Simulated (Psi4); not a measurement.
**SiCl4 (silicon tetrachloride): TPSSh/cc-pVDZ**

Aim: the energy change on altering one bond length of SiCl4 (silicon tetrachloride) at TPSSh/cc-pVDZ, from 2 runs. The job is set up through a Python script.

Program for the calculation: Psi4 1.11.

1 further run of the same task is left out (it didn't finish).

### Step 1. The structure to begin with

The species is SiCl4 (5 atoms), meant as a singlet with charge 0. SMILES: `Cl[Si](Cl)(Cl)Cl`. Geometry: relaxed at PBE0-D4/def2-TZVP.

Bond lengths: Cl1–Si2 2.021 Å, Si2–Cl3 2.022 Å, Si2–Cl4 2.022 Å, Si2–Cl5 2.021 Å. Angles: Cl1–Si2–Cl3 109.5°, Cl1–Si2–Cl4 109.5°, Cl1–Si2–Cl5 109.5°, Cl3–Si2–Cl4 109.5°, Cl3–Si2–Cl5 109.5°, Cl4–Si2–Cl5 109.5°.

### Step 2. A single-point energy at TPSSh/cc-pVDZ

cl4si.xyz

```xyz
5
Cl4Si
Cl    -0.962600    -0.087600     1.762300
Si     0.010000    -0.014700    -0.008300
Cl     1.655400    -1.185900     0.078100
Cl    -1.212100    -0.676900    -1.476100
Cl     0.559300     1.891400    -0.397500
```

run.py

```python
import psi4

psi4.set_memory(1600000000)
psi4.set_num_threads(1)
psi4.set_output_file('output.dat', False)

with open('cl4si.xyz') as f:
    atoms = ''.join(f.readlines()[2:])
m = psi4.geometry('0 1\n' + atoms + 'symmetry c1')

psi4.set_options({
    'basis': 'cc-pVDZ',
    'puream': True,
    'e_convergence': 1e-09,
    'd_convergence': 1e-08,
    'scf_type': 'pk',
    'dft_radial_points': 99,
    'dft_spherical_points': 590,
})

e, wfn = psi4.energy('tpssh', return_wfn=True)
psi4.oeprop(wfn, 'QUADRUPOLE', 'MULLIKEN_CHARGES', 'MAYER_INDICES')
print(f'total energy {e:.8f} hartree = {e * 27.211386:.5f} eV')
```

The run is started by

```console
python run.py
```

output.dat:

```text
Psi4 1.11 release

   => Loading Basis Set <=

    Name: CC-PVDZ
    Role: ORBITAL
    Keyword: BASIS

         ---------------------------------------------------------
                                   SCF
                              RKS Reference
                        1 Threads,   1525 MiB Core
         ---------------------------------------------------------

  ==> Geometry <==

    Molecular point group: c1
    Full point group: C1

    Geometry (in Angstrom), charge = 0, multiplicity = 1:

       Center              X                  Y                   Z               Mass
    ------------   -----------------  -----------------  -----------------  -----------------
         CL          -0.972600000000    -0.072858333791     1.770600000000    34.968852682000
         SI          -0.000000000000     0.000041666209     0.000000000000    27.976926534650
         CL           1.645400000000    -1.171158333791     0.086400000000    34.968852682000
         CL          -1.222100000000    -0.662158333791    -1.467800000000    34.968852682000
         CL           0.549300000000     1.906141666209    -0.389200000000    34.968852682000

  Running in c1 symmetry.

  Rotational constants: A =      0.04424  B =      0.04424  C =      0.04424 [cm^-1]
  Rotational constants: A =   1326.27507  B =   1326.24650  C =   1326.21067 [MHz]
  Nuclear repulsion =  527.177977359409056

  Charge       = 0
  Multiplicity = 1
  Electrons    = 82
  Nalpha       = 41
  Nbeta        = 41

  ==> Algorithm <==

  SCF Algorithm Type is PK.
  DIIS enabled.
  MOM disabled.
  Fractional occupation disabled.
  Guess Type is SAD.
  Energy threshold   = 1.00e-09
  Density threshold  = 1.00e-08
  Integral threshold = 1.00e-12

  ==> Primary Basis <==

  Basis Set: CC-PVDZ
    Blend: CC-PVDZ
    Number of shells: 40
    Number of basis functions: 90
    Number of Cartesian functions: 95
    Spherical Harmonics?: true
    Max angular momentum: 2

  ==> DFT Potential <==

   => LibXC <=

    Version 7.1.2

   => Composite Functional: TPSSH <=

    TPSSh Hyb-GGA Exchange-Correlation Functional

    Deriv               =              1
    GGA                 =           TRUE
    Meta                =           TRUE

    Exchange Hybrid     =           TRUE
    MP2 Hybrid          =          FALSE

   => Exchange Functionals <=

    0.9000   Tao, Perdew, Staroverov & Scuseria

   => Exact (HF) Exchange <=

    0.1000               HF

   => Correlation Functionals <=

    1.0000   Tao, Perdew, Staroverov & Scuseria

   => LibXC Density Thresholds  <==

    XC_HYB_MGGA_XC_TPSSH:  1.00E-15

   => Molecular Quadrature <=

    Radial Scheme          =       TREUTLER
    Pruning Scheme         =           NONE
    Nuclear Scheme         =       TREUTLER

    Blocking Scheme        =         OCTREE
    BS radius alpha        =              1
    Pruning alpha          =              1
    Radial Points          =             99
    Spherical Points       =            590
    Total Points           =         268616
    Total Blocks           =           2073
    Max Points             =            256
    Max Functions          =             90
    Weights Tolerance      =       1.00E-15

  ==> Integral Setup <==

  Using in-core PK algorithm.
   Calculation information:
      Number of atoms:                   5
      Number of AO shells:              40
      Number of primitives:            250
      Number of atomic orbitals:        95
      Number of basis functions:        90

      Integral cutoff                 1.00e-12
      Number of threads:                 1

  Performing in-core PK
  Using 16773120 doubles for integral storage.
  We computed 310752 shell quartets total.
  Whereas there are 336610 unique shell quartets.

  ==> DiskJK: Disk-Based J/K Matrices <==

    J tasked:                  Yes
    K tasked:                  Yes
    wK tasked:                  No
    Memory [MiB]:              500
    Schwarz Cutoff:          1E-12

  Cached 33.3% of DFT collocation blocks in 0.499 [GiB].

  Minimum eigenvalue in the overlap matrix is 1.1819151420E-02.
  Reciprocal condition number of the overlap matrix is 3.4515353420E-03.
    Using symmetric orthogonalization.

  ==> Pre-Iterations <==

  SCF Guess: Superposition of Atomic Densities via on-the-fly atomic UHF (no occupation information).

   -------------------------
    Irrep   Nso     Nmo
   -------------------------
     A         90      90
   -------------------------
    Total      90      90
   -------------------------

  ==> Iterations <==

                        Total Energy        Delta E     RMS |[F,P]|

   @RKS iter SAD: -2130.80180718614520   -2.13080e+03   0.00000e+00
   @RKS iter   1: -2130.52417657130309    2.77631e-01   3.43646e-03 ADIIS/DIIS
   @RKS iter   2: -2130.54849400732110   -2.43174e-02   2.52382e-03 ADIIS/DIIS
   @RKS iter   3: -2130.57518132777386   -2.66873e-02   1.34811e-04 ADIIS/DIIS
   @RKS iter   4: -2130.57523194787973   -5.06201e-05   8.35353e-05 DIIS
   @RKS iter   5: -2130.57526521613181   -3.32683e-05   5.07820e-06 DIIS
   @RKS iter   6: -2130.57526532295151   -1.06820e-07   5.11625e-07 DIIS
   @RKS iter   7: -2130.57526532433849   -1.38698e-09   2.01296e-08 DIIS
   @RKS iter   8: -2130.57526532434031   -1.81899e-12   1.00425e-08 DIIS
   @RKS iter   9: -2130.57526532434213   -1.81899e-12   4.63532e-10 DIIS
  Energy and wave function converged.

  ==> Post-Iterations <==

   Electrons on quadrature grid:
      Ntotal   =   82.0000000627 ; deviation = 6.265e-08

    Orbital Energies [Eh]
    ---------------------

    Doubly Occupied:

       1A   -101.410931     2A   -101.410928     3A   -101.410924
       4A   -101.410920     5A    -66.159784     6A     -9.404620
       7A     -9.404574     8A     -9.404569     9A     -9.404565
      10A     -7.150903    11A     -7.150900    12A     -7.150896
      13A     -7.150891    14A     -7.143766    15A     -7.143766
      16A     -7.143763    17A     -7.143763    18A     -7.143758
      19A     -7.143758    20A     -7.143756    21A     -7.143754
      22A     -5.365779    23A     -3.714215    24A     -3.714215
      25A     -3.714215    26A     -0.877702    27A     -0.828595
      28A     -0.828589    29A     -0.828583    30A     -0.538429
      31A     -0.438026    32A     -0.438022    33A     -0.438020
      34A     -0.362711    35A     -0.362710    36A     -0.351509
      37A     -0.351507    38A     -0.351506    39A     -0.321790
      40A     -0.321787    41A     -0.321784

    Virtual:

      42A     -0.034099    43A      0.017469    44A      0.017472
      45A      0.017482    46A      0.194275    47A      0.237886
      48A      0.237889    49A      0.238113    50A      0.238116
      51A      0.238118    52A      0.332001    53A      0.332007
      54A      0.332008    55A      0.482716    56A      0.499150
      57A      0.499151    58A      0.542622    59A      0.542628
      60A      0.542630    61A      0.580538    62A      0.580539
      63A      0.580543    64A      0.645222    65A      0.645226
      66A      0.645229    67A      0.680249    68A      0.680250
      69A      0.680253    70A      0.690884    71A      0.690884
      72A      0.722737    73A      0.722739    74A      0.722752
      75A      0.748705    76A      0.748708    77A      0.748717
      78A      0.797270    79A      0.797285    80A      0.797296
      81A      0.865681    82A      0.991800    83A      0.991809
      84A      0.991842    85A      0.995743    86A      0.995747
      87A      1.281008    88A      1.281015    89A      1.281021
      90A      1.320498

    Final Occupation by Irrep:
              A
    DOCC [    41 ]
    NA   [    41 ]
    NB   [    41 ]

  @RKS Final Energy: -2130.57526532434213

   => Energetics <=

    Nuclear Repulsion Energy =            527.1779773594090557
    One-Electron Energy =               -3993.8131611729918404
    Two-Electron Energy =                1457.1675581793028869
    DFT Exchange-Correlation Energy =    -121.1076396900622427
    Empirical Dispersion Energy =           0.0000000000000000
    VV10 Nonlocal Energy =                  0.0000000000000000
    Total Energy =                      -2130.5752653243421264

Computation Completed

Properties will be evaluated at   0.000000,   0.000000,   0.000000 [a0]

Properties computed using the SCF density matrix

 Multipole Moments:

 ------------------------------------------------------------------------------------
     Multipole            Electronic (a.u.)      Nuclear  (a.u.)        Total (a.u.)
 ------------------------------------------------------------------------------------

 L = 1.  Multiply by 2.5417464519 to convert [e a0] to [Debye]
 Dipole X            :         -0.0000430            0.0000000           -0.0000430
 Dipole Y            :          0.0000968            0.0000314            0.0001283
 Dipole Z            :          0.0000556           -0.0000000            0.0000556
 Magnitude           :                                                    0.0001463

 ------------------------------------------------------------------------------------

	total time  =         37 seconds =       0.62 minutes

Properties will be evaluated at   0.000000,   0.000000,   0.000000 [a0]
OEProp: No title given, name of density matrix used for the following properties is 'SCF density'

 Multipole Moments:

 ------------------------------------------------------------------------------------
     Multipole            Electronic (a.u.)      Nuclear  (a.u.)        Total (a.u.)
 ------------------------------------------------------------------------------------

 L = 1.  Multiply by 2.5417464519 to convert [e a0] to [Debye]
 Dipole X            :         -0.0000430            0.0000000           -0.0000430
 Dipole Y            :          0.0000968            0.0000314            0.0001283
 Dipole Z            :          0.0000556           -0.0000000            0.0000556
 Magnitude           :                                                    0.0001463

 L = 2.  Multiply by 1.3450342976 to convert [e a0^2] to [Debye ang]
 Quadrupole XX       :       -377.0174444          330.7711795          -46.2462649
 Quadrupole XY       :         -0.0062194            0.0063992            0.0001798
 Quadrupole XZ       :         -0.0054938            0.0053314           -0.0001624
 Quadrupole YY       :       -377.0292809          330.7832647          -46.2460162
 Quadrupole YZ       :          0.0087450           -0.0088257           -0.0000807
 Quadrupole ZZ       :       -377.0081800          330.7621934          -46.2459865
 Traceless XX        :          0.0008574           -0.0010331           -0.0001757
 Traceless YY        :         -0.0109792            0.0110522            0.0000730
 Traceless ZZ        :          0.0101218           -0.0100191            0.0001027

 ------------------------------------------------------------------------------------
  Mulliken Charges: (a.u.)
   Center  Symbol    Alpha    Beta     Spin     Total
       1    CL     8.57302  8.57302  0.00000 -0.14604
       2    SI     6.70787  6.70787  0.00000  0.58426
       3    CL     8.57304  8.57304  0.00000 -0.14608
       4    CL     8.57304  8.57304  0.00000 -0.14607
       5    CL     8.57303  8.57303  0.00000 -0.14606

   Total alpha = 41.00000, Total beta = 41.00000, Total charge =  0.00000

  Mayer Bond Indices:

  Irrep: 1 Size: 5 x 5

                 1                   2                   3                   4                   5

    1     0.00000000000000     1.20667594443948     0.02478526823439     0.02478628263439     0.02478716735200
    2     1.20667594443948     0.00000000000000     1.20662806632745     1.20663964394527     1.20665947665669
    3     0.02478526823439     1.20662806632745     0.00000000000000     0.02478643008075     0.02478807207945
    4     0.02478628263439     1.20663964394527     0.02478643008075     0.00000000000000     0.02478768193699
    5     0.02478716735200     1.20665947665669     0.02478807207945     0.02478768193699     0.00000000000000

  Atomic Valences:

 #  #
 Irrep: 1
      1:    1.281034662660261
      2:    4.826603131368877
      3:    1.280987836722039
      4:    1.281000038597403
      5:    1.281022398025136
```

The script printed:

```text
total energy -2130.57526532 hartree = -57975.90595 eV
```

It took 38 s on 1 thread of Intel Xeon 6975P-C (Granite Rapids), shared host; peak memory 0.94 GiB.

[end of part 1 of 2]
